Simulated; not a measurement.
# C2H5BCl2O: relaxing the atoms and harmonic vibrations, part 2 of 2

The task, for C2H5BCl2O: 3 runs in a chain (relaxing the atoms and harmonic vibrations).

DFT PBE+D3(BJ), Gaussian basis def2-SVP, and further levels as typed in the inputs. The steps go on from the part before.

### Step 3. Relaxing the atoms: B3LYP+D3(BJ), Gaussian basis def2-TZVP

It takes the final geometry of step 2.

input.yaml reads:

```yaml
relax:
  f_tol: 0.001
  max_steps: 200
crystal:
  periodic: [false, false, false]
  atoms:
    - { symbol: C, position_ang: [-1.45283591, 0.06642242, 0.13489504] }
    - { symbol: C, position_ang: [-0.26849334, -0.67772211, -0.45756263] }
    - { symbol: O, position_ang: [0.87761369, -0.59132301, 0.40515011] }
    - { symbol: B, position_ang: [1.79078913, 0.39284561, 0.36818027] }
    - { symbol: Cl, position_ang: [1.7212783, 1.7185914, -0.81761011] }
    - { symbol: Cl, position_ang: [3.10827231, 0.35722406, 1.54258448] }
    - { symbol: H, position_ang: [-1.24234038, 1.15261538, 0.19853405] }
    - { symbol: H, position_ang: [-1.68835515, -0.3085919, 1.15053823] }
    - { symbol: H, position_ang: [-2.34808648, -0.0732741, -0.5037324] }
    - { symbol: H, position_ang: [-0.48755235, -1.75963168, -0.56024621] }
    - { symbol: H, position_ang: [-0.01028982, -0.27715608, -1.46073082] }
basis:
  gaussian: { orbitals: def2-TZVP }
hamiltonian:
  xc: { name: B3LYP }
  dispersion: d3bj
```

On the command line:

```bash
$ dft run input.yaml --threads 2 --pin off --max-ram 6144MiB --backend cpu --events-out ev --progress --plain --runs-dir out
```

Standard output:

```text
Warning: RAYON_NUM_THREADS=2 ignored (pool sized by the plan → 2); use --threads N
The last accepted step is kept in <dir> (removed where the run ends without a failure and the disk answers)
Engine: dft, x86_64-unknown-linux-gnu
Functional definition: B3LYP
  parameter a0 = 0.2
  parameter ax = 0.72
  parameter ac = 0.81
  exchange = (1 - a0 - ax)*slater_x + ax*b88_x + a0*exact_x
  correlation = (1 - ac)*vwn_rpa_c + ac*lyp_c
1426 factors; their error is unknown
mean field evaluation 1: about -29923.0778 eV, gradient 6.4e1 eV
mean field evaluation 2: about -29909.2623 eV, gradient 1.0e2 eV
mean field evaluation 4: about -29931.4335 eV, gradient 5.2e0 eV
mean field evaluation 8: about -29931.4896 eV, gradient 3.5e-1 eV
mean field evaluation 16: about -29931.5354 eV, gradient 6.3e-3 eV
mean field -29931.53535767 eV, -1099.9636360710 hartree, gradient 5.7e-5 eV, S^2 0.000000; 0 other end points of the search recorded, 0 dependent functions left out
the calculation of the forces begins
reference -29931.53565402 eV, -1099.9636469618 hartree; 32, 32 occupied and 196, 196 virtual orbitals, 1426 factors
relax step   1: F+E_penalty+E_count = -29931.99378620 eV  Δ(F+E_penalty+E_count) = +0.000e0 eV  max|allowed force component| = 5.930e-1 eV/Å  Δτ_max = 0.0000 Å  (30 SCF iters, accepted)
these checks for a lower state are left out or cut short: starts, cluster_reference, orbital_swaps, neighbouring_geometries, increment
1426 factors; their error is unknown
mean field -29931.56383533 eV, -1099.9646826058 hartree, gradient 2.3e-5 eV, S^2 0.000000; 0 other end points of the search recorded, 0 dependent functions left out
the calculation of the forces begins
reference -29931.56413034 eV, -1099.9646934472 hartree; 32, 32 occupied and 196, 196 virtual orbitals, 1426 factors
relax step   2: F+E_penalty+E_count = -29932.02281783 eV  Δ(F+E_penalty+E_count) = -2.903e-2 eV  max|allowed force component| = 2.109e-1 eV/Å  Δτ_max = 0.0168 Å  (30 SCF iters, accepted)
these checks for a lower state are left out or cut short: starts, cluster_reference, orbital_swaps, neighbouring_geometries, increment
1426 factors; their error is unknown
mean field evaluation 32: about -29931.5658 eV, gradient 5.7e-3 eV
mean field -29931.56582115 eV, -1099.9647555832 hartree, gradient 2.3e-5 eV, S^2 0.000000; 0 other end points of the search recorded, 0 dependent functions left out
the calculation of the forces begins
reference -29931.56611537 eV, -1099.9647663956 hartree; 32, 32 occupied and 196, 196 virtual orbitals, 1426 factors
relax step   3: F+E_penalty+E_count = -29932.02524393 eV  Δ(F+E_penalty+E_count) = -2.426e-3 eV  max|allowed force component| = 9.092e-2 eV/Å  Δτ_max = 0.0140 Å  (30 SCF iters, accepted)
these checks for a lower state are left out or cut short: starts, cluster_reference, orbital_swaps, neighbouring_geometries, increment
1426 factors; their error is unknown
mean field -29931.56441431 eV, -1099.9647038828 hartree, gradient 2.3e-5 eV, S^2 0.000000; 0 other end points of the search recorded, 0 dependent functions left out
the calculation of the forces begins
reference -29931.56470848 eV, -1099.9647146935 hartree; 32, 32 occupied and 196, 196 virtual orbitals, 1426 factors
relax step   4: F+E_penalty+E_count = -29932.02332941 eV  Δ(F+E_penalty+E_count) = +1.915e-3 eV  max|allowed force component| = 1.695e-1 eV/Å  Δτ_max = 0.0298 Å  (29 SCF iters, rejected (line search))
these checks for a lower state are left out or cut short: starts, cluster_reference, orbital_swaps, neighbouring_geometries, increment
1426 factors; their error is unknown
mean field -29931.56733815 eV, -1099.9648113321 hartree, gradient 2.3e-5 eV, S^2 0.000000; 0 other end points of the search recorded, 0 dependent functions left out
the calculation of the forces begins
reference -29931.56763247 eV, -1099.9648221481 hartree; 32, 32 occupied and 196, 196 virtual orbitals, 1426 factors
relax step   5: F+E_penalty+E_count = -29932.02635807 eV  Δ(F+E_penalty+E_count) = -1.114e-3 eV  max|allowed force component| = 2.218e-2 eV/Å  Δτ_max = 0.0149 Å  (30 SCF iters, accepted)
these checks for a lower state are left out or cut short: starts, cluster_reference, orbital_swaps, neighbouring_geometries, increment
1426 factors; their error is unknown
mean field -29931.56764830 eV, -1099.9648227299 hartree, gradient 2.3e-5 eV, S^2 0.000000; 0 other end points of the search recorded, 0 dependent functions left out
the calculation of the forces begins
reference -29931.56794268 eV, -1099.9648335480 hartree; 32, 32 occupied and 196, 196 virtual orbitals, 1426 factors
relax step   6: F+E_penalty+E_count = -29932.02642520 eV  Δ(F+E_penalty+E_count) = -6.713e-5 eV  max|allowed force component| = 7.802e-3 eV/Å  Δτ_max = 0.0041 Å  (31 SCF iters, accepted)
these checks for a lower state are left out or cut short: starts, cluster_reference, orbital_swaps, neighbouring_geometries, increment
1426 factors; their error is unknown
mean field -29931.56819966 eV, -1099.9648429920 hartree, gradient 2.3e-5 eV, S^2 0.000000; 0 other end points of the search recorded, 0 dependent functions left out
the calculation of the forces begins
reference -29931.56849416 eV, -1099.9648538145 hartree; 32, 32 occupied and 196, 196 virtual orbitals, 1426 factors
relax step   7: F+E_penalty+E_count = -29932.02646033 eV  Δ(F+E_penalty+E_count) = -3.513e-5 eV  max|allowed force component| = 1.090e-2 eV/Å  Δτ_max = 0.0148 Å  (30 SCF iters, accepted)
these checks for a lower state are left out or cut short: starts, cluster_reference, orbital_swaps, neighbouring_geometries, increment
1426 factors; their error is unknown
mean field evaluation 64: about -29931.5119 eV, gradient 6.1e-3 eV
mean field -29931.55920207 eV, -1099.9645123366 hartree, gradient 2.3e-5 eV, S^2 0.000000; 0 other end points of the search recorded, 0 dependent functions left out
the calculation of the forces begins
reference -29931.55949653 eV, -1099.9645231577 hartree; 32, 32 occupied and 196, 196 virtual orbitals, 1426 factors
relax step   8: F+E_penalty+E_count = -29932.01677825 eV  Δ(F+E_penalty+E_count) = +9.682e-3 eV  max|allowed force component| = 7.275e-1 eV/Å  Δτ_max = 0.0166 Å  (31 SCF iters, rejected (line search))
these checks for a lower state are left out or cut short: starts, cluster_reference, orbital_swaps, neighbouring_geometries, increment
1426 factors; their error is unknown
mean field -29931.56827437 eV, -1099.9648457374 hartree, gradient 2.3e-5 eV, S^2 0.000000; 0 other end points of the search recorded, 0 dependent functions left out
the calculation of the forces begins
reference -29931.56856888 eV, -1099.9648565603 hartree; 32, 32 occupied and 196, 196 virtual orbitals, 1426 factors
relax step   9: F+E_penalty+E_count = -29932.02646717 eV  Δ(F+E_penalty+E_count) = -6.837e-6 eV  max|allowed force component| = 1.977e-3 eV/Å  Δτ_max = 0.0013 Å  (31 SCF iters, accepted)
these checks for a lower state are left out or cut short: starts, cluster_reference, orbital_swaps, neighbouring_geometries, increment
1426 factors; their error is unknown
mean field -29931.56828012 eV, -1099.9648459486 hartree, gradient 2.3e-5 eV, S^2 0.000000; 0 other end points of the search recorded, 0 dependent functions left out
the calculation of the forces begins
reference -29931.56857461 eV, -1099.9648567710 hartree; 32, 32 occupied and 196, 196 virtual orbitals, 1426 factors
relax step  10: F+E_penalty+E_count = -29932.02646513 eV  Δ(F+E_penalty+E_count) = +2.039e-6 eV  max|allowed force component| = 1.060e-2 eV/Å  Δτ_max = 0.0025 Å  (31 SCF iters, rejected (line search))
these checks for a lower state are left out or cut short: starts, cluster_reference, orbital_swaps, neighbouring_geometries, increment
1426 factors; their error is unknown
mean field -29931.56828104 eV, -1099.9648459825 hartree, gradient 2.3e-5 eV, S^2 0.000000; 0 other end points of the search recorded, 0 dependent functions left out
the calculation of the forces begins
reference -29931.56857554 eV, -1099.9648568052 hartree; 32, 32 occupied and 196, 196 virtual orbitals, 1426 factors
relax step  11: F+E_penalty+E_count = -29932.02646923 eV  Δ(F+E_penalty+E_count) = -2.069e-6 eV  max|allowed force component| = 7.870e-4 eV/Å  Δτ_max = 0.0012 Å  (31 SCF iters, accepted)
these checks for a lower state are left out or cut short: starts, cluster_reference, orbital_swaps, neighbouring_geometries, increment
1426 factors; their error is unknown
mean field evaluation 96: about -29931.5683 eV, gradient 2.3e-5 eV
mean field -29931.56831095 eV, -1099.9648470817 hartree, gradient 2.3e-5 eV, S^2 0.000000; 0 other end points of the search recorded, 0 dependent functions left out
the calculation of the forces begins
reference -29931.56860544 eV, -1099.9648579039 hartree; 32, 32 occupied and 196, 196 virtual orbitals, 1426 factors
relax step  12: F+E_penalty+E_count = -29932.02646249 eV  Δ(F+E_penalty+E_count) = +6.740e-6 eV  max|allowed force component| = 8.405e-3 eV/Å  Δτ_max = 0.0021 Å  (31 SCF iters, rejected (line search))
these checks for a lower state are left out or cut short: starts, cluster_reference, orbital_swaps, neighbouring_geometries, increment
1426 factors; their error is unknown
mean field -29931.56829889 eV, -1099.9648466386 hartree, gradient 2.3e-5 eV, S^2 0.000000; 0 other end points of the search recorded, 0 dependent functions left out
the calculation of the forces begins
reference -29931.56859339 eV, -1099.9648574612 hartree; 32, 32 occupied and 196, 196 virtual orbitals, 1426 factors
relax step  13: F+E_penalty+E_count = -29932.02647009 eV  Δ(F+E_penalty+E_count) = -8.603e-7 eV  max|allowed force component| = 5.325e-4 eV/Å  Δτ_max = 0.0010 Å  (31 SCF iters, accepted)
1426 factors; their error is unknown
mean field evaluation 128: about -29931.5683 eV, gradient 4.9e-4 eV
mean field -29931.56829889 eV, -1099.9648466386 hartree, gradient 2.3e-5 eV, S^2 0.000000; 1 other end points of the search recorded, 0 dependent functions left out
the calculation of the forces begins
reference -29931.56859339 eV, -1099.9648574612 hartree; 32, 32 occupied and 196, 196 virtual orbitals, 1426 factors
Total energy: -29932.02676459 eV, -1099.9816949423 hartree
Atom 0 at    -1.461316     0.061426     0.136699 Å, force    -0.000157    -0.000265    -0.000195 eV/Å
Atom 1 at    -0.276728    -0.667183    -0.460546 Å, force     0.000369    -0.000413    -0.000273 eV/Å
Atom 2 at     0.868779    -0.565913     0.406106 Å, force    -0.000350     0.000194     0.000252 eV/Å
Atom 3 at     1.791489     0.391985     0.361467 Å, force     0.000046    -0.000351    -0.000533 eV/Å
Atom 4 at     1.764110     1.703070    -0.834883 Å, force    -0.000085     0.000295    -0.000273 eV/Å
Atom 5 at     3.099243     0.353552     1.542319 Å, force     0.000221    -0.000006     0.000451 eV/Å
Atom 6 at    -1.261475     1.130974     0.211357 Å, force     0.000053     0.000042     0.000184 eV/Å
Atom 7 at    -1.688210    -0.323024     1.131518 Å, force    -0.000163     0.000049     0.000091 eV/Å
Atom 8 at    -2.338937    -0.079085    -0.497126 Å, force     0.000085     0.000164     0.000078 eV/Å
Atom 9 at    -0.474501    -1.734359    -0.552716 Å, force     0.000053     0.000192     0.000030 eV/Å
Atom 10 at    -0.022455    -0.271442    -1.444196 Å, force    -0.000073     0.000100     0.000189 eV/Å
Dipole moment:    -0.495250    -0.149114    -0.216386 e Å
```

Run time: 4 min. Hardware: 2 threads of Intel Xeon at 2.50GHz (Skylake/Cascade Lake), shared host; peak memory 0.71 GiB.

Step by step:

| step | energy from step 1 (eV) | largest force component (eV/Å) |
| --- | --- | --- |
| 1 | 0.0000 | 0.5930 |
| 2 | -0.0290 | 0.2109 |
| 3 | -0.0315 | 0.0909 |
| 4 | -0.0295 | 0.1695 |
| 5 | -0.0326 | 0.0222 |
| 6 | -0.0326 | 0.0078 |
| 7 | -0.0327 | 0.0109 |
| 8 | -0.0230 | 0.7275 |
| 9 | -0.0327 | 0.0020 |
| 10 | -0.0327 | 0.0106 |
| 11 | -0.0327 | 0.0008 |
| 12 | -0.0327 | 0.0084 |
| 13 | -0.0327 | 0.0005 |

Step 1 is the start. Steps 4, 8, 10, 12 were tried and not accepted.

Before: Bond lengths: C1–C2 1.519 Å, C2–O3 1.437 Å, O3–B4 1.343 Å, B4–Cl5 1.780 Å, B4–Cl6 1.765 Å, C1–H7 1.108 Å, C1–H8 1.108 Å, C1–H9 1.109 Å, C2–H10 1.109 Å, C2–H11 1.111 Å. Angles (14 of 16 angles, heavy atoms first): C1–C2–O3 111.0°, C2–O3–B4 124.7°, O3–B4–Cl5 122.5°, O3–B4–Cl6 118.3°, Cl5–B4–Cl6 119.2°, C1–C2–H10 111.1°, C1–C2–H11 110.9°, O3–C2–H10 105.8°, O3–C2–H11 109.6°, C2–C1–H7 110.8°, C2–C1–H8 110.9°, C2–C1–H9 110.1°, H10–C2–H11 108.3°, H7–C1–H8 108.6°.

After: Bond lengths: C1–C2 1.514 Å, C2–O3 1.440 Å, O3–B4 1.331 Å, B4–Cl5 1.775 Å, B4–Cl6 1.762 Å, C1–H7 1.091 Å, C1–H8 1.090 Å, C1–H9 1.092 Å, C2–H10 1.089 Å, C2–H11 1.090 Å. Angles (14 of 16 angles, heavy atoms first): C1–C2–O3 110.6°, C2–O3–B4 125.6°, O3–B4–Cl5 122.9°, O3–B4–Cl6 118.4°, Cl5–B4–Cl6 118.6°, C1–C2–H10 111.3°, C1–C2–H11 111.3°, O3–C2–H10 105.3°, O3–C2–H11 109.4°, C2–C1–H7 110.8°, C2–C1–H8 110.7°, C2–C1–H9 109.8°, H10–C2–H11 108.8°, H7–C1–H8 108.8°.

### Step 4. Harmonic vibrations

It takes the final geometry of step 3.

input.yaml reads:

```yaml
crystal:
  periodic: [false, false, false]
  atoms:
    - { symbol: C, position_ang: [-1.46131583, 0.06142567, 0.13669919] }
    - { symbol: C, position_ang: [-0.27672799, -0.66718311, -0.46054565] }
    - { symbol: O, position_ang: [0.86877865, -0.565913, 0.40610564] }
    - { symbol: B, position_ang: [1.79148891, 0.39198459, 0.36146707] }
    - { symbol: Cl, position_ang: [1.76411035, 1.70307005, -0.83488281] }
    - { symbol: Cl, position_ang: [3.09924345, 0.3535521, 1.54231915] }
    - { symbol: H, position_ang: [-1.26147495, 1.13097366, 0.21135666] }
    - { symbol: H, position_ang: [-1.68821015, -0.32302413, 1.13151777] }
    - { symbol: H, position_ang: [-2.33893659, -0.0790852, -0.49712551] }
    - { symbol: H, position_ang: [-0.47450121, -1.73435871, -0.55271556] }
    - { symbol: H, position_ang: [-0.02245462, -0.27144193, -1.44419593] }
basis:
  gaussian: { orbitals: def2-TZVP }
hamiltonian:
  xc: { name: B3LYP }
  dispersion: d3bj
phonons: {}
```

On the command line:

```bash
$ dft run input.yaml --threads 2 --pin off --max-ram 6144MiB --backend cpu --events-out ev --progress --plain --runs-dir out
```

Standard output (excerpt; [...] marks lines left out):

```text
Warning: RAYON_NUM_THREADS=2 ignored (pool sized by the plan → 2); use --threads N
[...]
[... 1 set-up line as earlier in the session ...]
[...]
1426 factors; their error is unknown
[...]
mean field -29931.56830131 eV, -1099.9648467275 hartree, gradient 4.6e-5 eV, S^2 0.000000; 0 other end points of the search recorded, 0 dependent functions left out
[...]
reference -29931.56859615 eV, -1099.9648575625 hartree; 32, 32 occupied and 196, 196 virtual orbitals, 1426 factors
[...]
1426 factors; their error is unknown
mean field -29931.56807542 eV, -1099.9648384260 hartree, gradient 2.0e-6 eV, S^2 0.000000; 0 other end points of the search recorded, 0 dependent functions left out
[...]
reference -29931.56837028 eV, -1099.9648492622 hartree; 32, 32 occupied and 196, 196 virtual orbitals, 1426 factors
[...]
1426 factors; their error is unknown
[...]
reference -29931.56863558 eV, -1099.9648590115 hartree; 32, 32 occupied and 196, 196 virtual orbitals, 1426 factors
[...]
1426 factors; their error is unknown
mean field -29931.56834899 eV, -1099.9648484798 hartree, gradient 2.0e-6 eV, S^2 0.000000; 0 other end points of the search recorded, 0 dependent functions left out
[...]
reference -29931.56864385 eV, -1099.9648593155 hartree; 32, 32 occupied and 196, 196 virtual orbitals, 1426 factors
[...]
1426 factors; their error is unknown
mean field -29931.56817270 eV, -1099.9648420010 hartree, gradient 2.0e-6 eV, S^2 0.000000; 0 other end points of the search recorded, 0 dependent functions left out
[...]
reference -29931.56846751 eV, -1099.9648528351 hartree; 32, 32 occupied and 196, 196 virtual orbitals, 1426 factors
[...]
1426 factors; their error is unknown
mean field -29931.56828657 eV, -1099.9648461858 hartree, gradient 2.0e-6 eV, S^2 0.000000; 0 other end points of the search recorded, 0 dependent functions left out
[...]
reference -29931.56858139 eV, -1099.9648570203 hartree; 32, 32 occupied and 196, 196 virtual orbitals, 1426 factors
```

### Step 5. The output, continued: n-vib

Output, continued (excerpt; [...] marks lines left out):

```text
[...]
1426 factors; their error is unknown
[...]
mean field -29931.56830125 eV, -1099.9648467252 hartree, gradient 2.0e-6 eV, S^2 0.000000; 0 other end points of the search recorded, 0 dependent functions left out
[...]
reference -29931.56859609 eV, -1099.9648575606 hartree; 32, 32 occupied and 196, 196 virtual orbitals, 1426 factors
[...]
1426 factors; their error is unknown
mean field -29931.56834338 eV, -1099.9648482736 hartree, gradient 2.0e-6 eV, S^2 0.000000; 0 other end points of the search recorded, 0 dependent functions left out
[...]
reference -29931.56863823 eV, -1099.9648591090 hartree; 32, 32 occupied and 196, 196 virtual orbitals, 1426 factors
[...]
1426 factors; their error is unknown
mean field -29931.56819292 eV, -1099.9648427442 hartree, gradient 2.0e-6 eV, S^2 0.000000; 0 other end points of the search recorded, 0 dependent functions left out
[...]
Atom 4 at     1.764110     1.703070    -0.834883 Å, force    -0.000142     0.000243    -0.000228 eV/Å
Atom 5 at     3.099243     0.353552     1.542319 Å, force     0.000199    -0.000075     0.000492 eV/Å
Atom 6 at    -1.261475     1.130974     0.211357 Å, force     0.000064     0.000041     0.000164 eV/Å
Atom 7 at    -1.688210    -0.323024     1.131518 Å, force    -0.000174     0.000055     0.000091 eV/Å
Atom 8 at    -2.338937    -0.079085    -0.497126 Å, force     0.000085     0.000168     0.000071 eV/Å
Atom 9 at    -0.474501    -1.734359    -0.552716 Å, force     0.000052     0.000195     0.000026 eV/Å
Atom 10 at    -0.022455    -0.271442    -1.444196 Å, force    -0.000157     0.000084     0.000164 eV/Å
Dipole moment:    -0.495249    -0.149111    -0.216387 e Å
Vibrations: 56.59 95.57 190.02 252.26 265.51 365.26 453.75 531.80 539.79 817.49 879.84 941.97 1035.56 1120.33 1188.68 1308.98 1360.11 1414.51 1446.31 1487.34 1499.41 1525.51 3042.02 3063.56 3099.30 3108.84 3124.68 cm⁻¹, zero-point energy 2.121059 eV
```

Wall time 15 min (2 threads of Intel Xeon at 2.50GHz (Skylake/Cascade Lake), shared host); peak memory 0.7 GiB.

Harmonic frequencies from the force constants, with rigid motions projected out (i: imaginary):

| mode | cm⁻¹ |
| --- | --- |
| 1 | 57 |
| 2 | 96 |
| 3 | 190 |
| 4 | 253 |
| 5 | 266 |
| 6 | 366 |
| 7 | 454 |
| 8 | 529 |
| 9 | 540 |
| 10 | 818 |
| 11 | 879 |
| 12 | 935 |
| 13 | 1035 |
| 14 | 1121 |
| 15 | 1189 |
| 16 | 1308 |
| 17 | 1358 |
| 18 | 1414 |
| 19 | 1444 |
| 20 | 1487 |
| 21 | 1500 |
| 22 | 1525 |
| 23 | 3042 |
| 24 | 3064 |
| 25 | 3100 |
| 26 | 3109 |
| 27 | 3125 |

### Step 6. The runs side by side

What follows sums up all 2 parts.

| step | level | energy above the lowest (eV) | charge | 2S+1 typed | ⟨S²⟩ | dipole (D) | time |
| --- | --- | --- | --- | --- | --- | --- | --- |
| 2 | PBE+D3(BJ), Gaussian basis def2-SVP | n/a | 0 | 1 | 0.00 | 2.44 | 3.7 min |
| 3 | B3LYP+D3(BJ), Gaussian basis def2-TZVP | 0.000 | 0 | 1 | 0.00 | 2.69 | 4 min |
| 4 | B3LYP+D3(BJ), Gaussian basis def2-TZVP | 0.000 | 0 | 1 | 0.00 | 2.69 | 15 min |

Energies compare only among runs of one formula, size, charge, level and basis; each such set counts from its lowest member.

| quantity | value |
| --- | --- |
| harmonic frequencies (step 4) | 57 to 3125 cm⁻¹ |
| zero-point energy (step 4) | 2.120 eV |

What this shows: In step 4 all modes are real: a minimum.
